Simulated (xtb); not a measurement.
**WSCl2F2 (SMILES [F][W]([F])(=[S])([Cl])[Cl]) at GFN0-xTB**

What is the vertical singlet–triplet gap of WSCl2F2 at GFN0-xTB? 

Program for the calculation: xtb 6.7.1.

4 further runs of the same task are left out: 4 set aside as unsound or not needed.

## (1) Starting point

The species is WSCl2F2 (6 atoms), meant as a singlet with charge 0. As SMILES, `[F][W]([F])(=[S])([Cl])[Cl]`. Geometry: a GFN2-xTB relaxation, a rough one for these elements and not checked as a minimum.

Bond lengths: F1–W2 1.874 Å, W2–F3 1.874 Å, W2–S4 2.167 Å, W2–Cl5 2.208 Å, W2–Cl6 2.206 Å. Angles: F1–W2–F3 79.7°, F1–W2–S4 105.9°, F1–W2–Cl5 145.8°, F1–W2–Cl6 85.1°, F3–W2–S4 105.9°, F3–W2–Cl5 85.2°, F3–W2–Cl6 145.8°, S4–W2–Cl5 107.7°, S4–W2–Cl6 107.7°, Cl5–W2–Cl6 90.7°.

## (2) Energy and forces at GFN0-xTB

Contents of geom.xyz:

```xyz
6

F     -0.08373    -0.93893     1.62469
W     -0.00234    -0.03488    -0.01491
F      1.80660    -0.46252     0.22329
S     -0.75020    -1.42678    -1.49847
Cl     0.75046     1.74440    -1.08422
Cl    -1.72080     1.11871     0.74962
```

Started as:

```bash
$ xtb --grad --gfn 0 --json --parallel 1 -- geom.xyz > xtb.out 2> xtb.err
```

What it wrote:

```text
* xtb version 6.7.1
[...]
          :  # basis functions                  48          :
[...]
          :  # electrons                        40          :
[...]
 Zeroth order Hamiltonian       ...        0 min,  0.000 sec ( 10.424%)
[...]
         ::                     SUMMARY                     ::
         :::::::::::::::::::::::::::::::::::::::::::::::::::::
         :: total energy             -22.509173056333 Eh    ::
         :: gradient norm              0.025182480642 Eh/a0 ::
         :: HOMO-LUMO gap              4.639623182716 eV    ::
         ::.................................................::
         :: H0 energy                -22.114721791783 Eh    ::
         :: repulsion energy           0.048064129778 Eh    ::
         :: electrostat energy        -0.440046022170 Eh    ::
         :: -> Gsolv                   0.000000000000 Eh    ::
         ::    -> Gsasa                0.000000000000 Eh    ::
         ::    -> Gshift               0.000000000000 Eh    ::
         :: dispersion energy         -0.002469372157 Eh    ::
         :: short-range corr.          0.000000000000 Eh    ::
         :: add. restraining           0.000000000000 Eh    ::
         :: total charge               0.000000000000 e     ::
         :::::::::::::::::::::::::::::::::::::::::::::::::::::
[...]
        20        2.0000           -0.4231247             -11.5138 (HOMO)
        21                         -0.2526217              -6.8742 (LUMO)
[...]
     #   Z          covCN         q      C6AA      α(0)
     1   9 F        0.760    -0.302    12.390     4.055
     2  74 W        4.193     1.494   319.575    41.057
     3   9 F        0.760    -0.302    12.390     4.055
     4  16 S        0.948    -0.286   151.164    20.799
     5  17 Cl       0.888    -0.302   106.723    15.792
     6  17 Cl       0.888    -0.303   106.731    15.792
[...]
     #   Z sym  total        # sym  WBO       # sym  WBO       # sym  WBO
 ---------------------------------------------------------------------------
     1   9 F    0.882 --     2 W    0.804
     2  74 W    5.099 --     4 S    1.641     6 Cl   0.925     5 Cl   0.923
                             3 F    0.805     1 F    0.804
     3   9 F    0.882 --     2 W    0.805
     4  16 S    1.764 --     2 W    1.641
     5  17 Cl   1.031 --     2 W    0.923
     6  17 Cl   1.033 --     2 W    0.925
 ---------------------------------------------------------------------------
[...]
          | TOTAL ENERGY              -22.509173056333 Eh   |
          | GRADIENT NORM               0.025182480642 Eh/α |
          | HOMO-LUMO GAP               4.639623182716 eV   |
           -------------------------------------------------
[...]
```

Standard error:

```text
normal termination of xtb
```

It took 0.042 s on 1 thread of Intel Xeon Platinum 8488C (Sapphire Rapids), shared host.

## (3) The triplet, same level

Contents of xtb.inp:

```
$chrg 0
$spin 2
$end
```

Contents of input.xyz:

```xyz
6

F     -0.083730    -0.938930     1.624690
W     -0.002340    -0.034880    -0.014910
F      1.806600    -0.462520     0.223290
S     -0.750200    -1.426780    -1.498470
Cl     0.750460     1.744400    -1.084220
Cl    -1.720800     1.118710     0.749620
```

Started as:

```bash
$ xtb input.xyz --grad -I xtb.inp --gfn 0 --json --parallel 1 > out.txt 2> xtb.err
```

What it wrote:

```text
* xtb version 6.7.1
[...]
          :  # basis functions                  48          :
[...]
          :  # electrons                        40          :
[...]
 Zeroth order Hamiltonian       ...        0 min,  0.000 sec ( 11.097%)
[...]
         ::                     SUMMARY                     ::
         :::::::::::::::::::::::::::::::::::::::::::::::::::::
         :: total energy             -22.339694854308 Eh    ::
         :: gradient norm              0.069225561492 Eh/a0 ::
         :: HOMO-LUMO gap              0.657584909626 eV    ::
         ::.................................................::
         :: H0 energy                -21.945243589758 Eh    ::
         :: repulsion energy           0.048064129778 Eh    ::
         :: electrostat energy        -0.440046022170 Eh    ::
         :: -> Gsolv                   0.000000000000 Eh    ::
         ::    -> Gsasa                0.000000000000 Eh    ::
         ::    -> Gshift               0.000000000000 Eh    ::
         :: dispersion energy         -0.002469372157 Eh    ::
         :: short-range corr.          0.000000000000 Eh    ::
         :: add. restraining           0.000000000000 Eh    ::
         :: total charge               0.000000000000 e     ::
         :::::::::::::::::::::::::::::::::::::::::::::::::::::
[...]
        21        1.0000           -0.2526217              -6.8742 (HOMO)
        22        0.0000           -0.2284559              -6.2166 (LUMO)
[...]
     #   Z          covCN         q      C6AA      α(0)
     1   9 F        0.760    -0.302    12.390     4.055
     2  74 W        4.193     1.494   319.575    41.057
     3   9 F        0.760    -0.302    12.390     4.055
     4  16 S        0.948    -0.286   151.164    20.799
     5  17 Cl       0.888    -0.302   106.723    15.792
     6  17 Cl       0.888    -0.303   106.731    15.792
[...]
     #   Z sym  total        # sym  WBO       # sym  WBO       # sym  WBO
 ---------------------------------------------------------------------------
     1   9 F    0.858 --     2 W    0.777
     2  74 W    4.859 --     4 S    1.413     6 Cl   0.947     5 Cl   0.945
                             3 F    0.777     1 F    0.777
     3   9 F    0.859 --     2 W    0.777
     4  16 S    1.533 --     2 W    1.413
     5  17 Cl   1.060 --     2 W    0.945
     6  17 Cl   1.063 --     2 W    0.947
 ---------------------------------------------------------------------------
[...]
          | TOTAL ENERGY              -22.339694854308 Eh   |
          | GRADIENT NORM               0.069225561492 Eh/α |
          | HOMO-LUMO GAP               0.657584909626 eV   |
           -------------------------------------------------
[...]
```

Standard error:

```text
normal termination of xtb
```

It took 0.042 s on 1 thread of Intel Xeon Platinum 8488C (Sapphire Rapids), shared host.

## (4) Results

Level: GFN0-xTB.

| quantity | value |
| --- | --- |
| singlet: total energy | -22.50917 Eh |
| singlet: dipole moment | 6.00 D |
| singlet: HOMO energy | -11.51 eV |
| singlet: LUMO energy | -6.87 eV |
| singlet: HOMO–LUMO gap | 4.64 eV |
| singlet: dispersion energy | -6.48 kJ/mol |
| singlet: largest force on an atom | 0.914 eV/Å |
| singlet: mean polarisability (D4 model) | 101.6 bohr³ |
| triplet: total energy | -22.33969 Eh |
| triplet: dipole moment | 2.21 D |
| triplet: HOMO energy (partly filled) | -6.87 eV |
| triplet: LUMO energy | -6.22 eV |
| triplet: dispersion energy | -6.48 kJ/mol |
| triplet: largest force on an atom | 2.458 eV/Å |
| triplet: mean polarisability (D4 model) | 101.6 bohr³ |
| vertical energy of the triplet above the singlet | 4.612 eV |

The method runs without spin polarisation, so open shells lack the exchange term that lowers high spin: such gaps come out too high and can have the wrong sign. The largest force (singlet) is 0.91 eV/Å: the shape isn't a stationary point for this species at this level. At this shape the triplet lies 4.61 eV (106 kcal/mol) above the singlet.
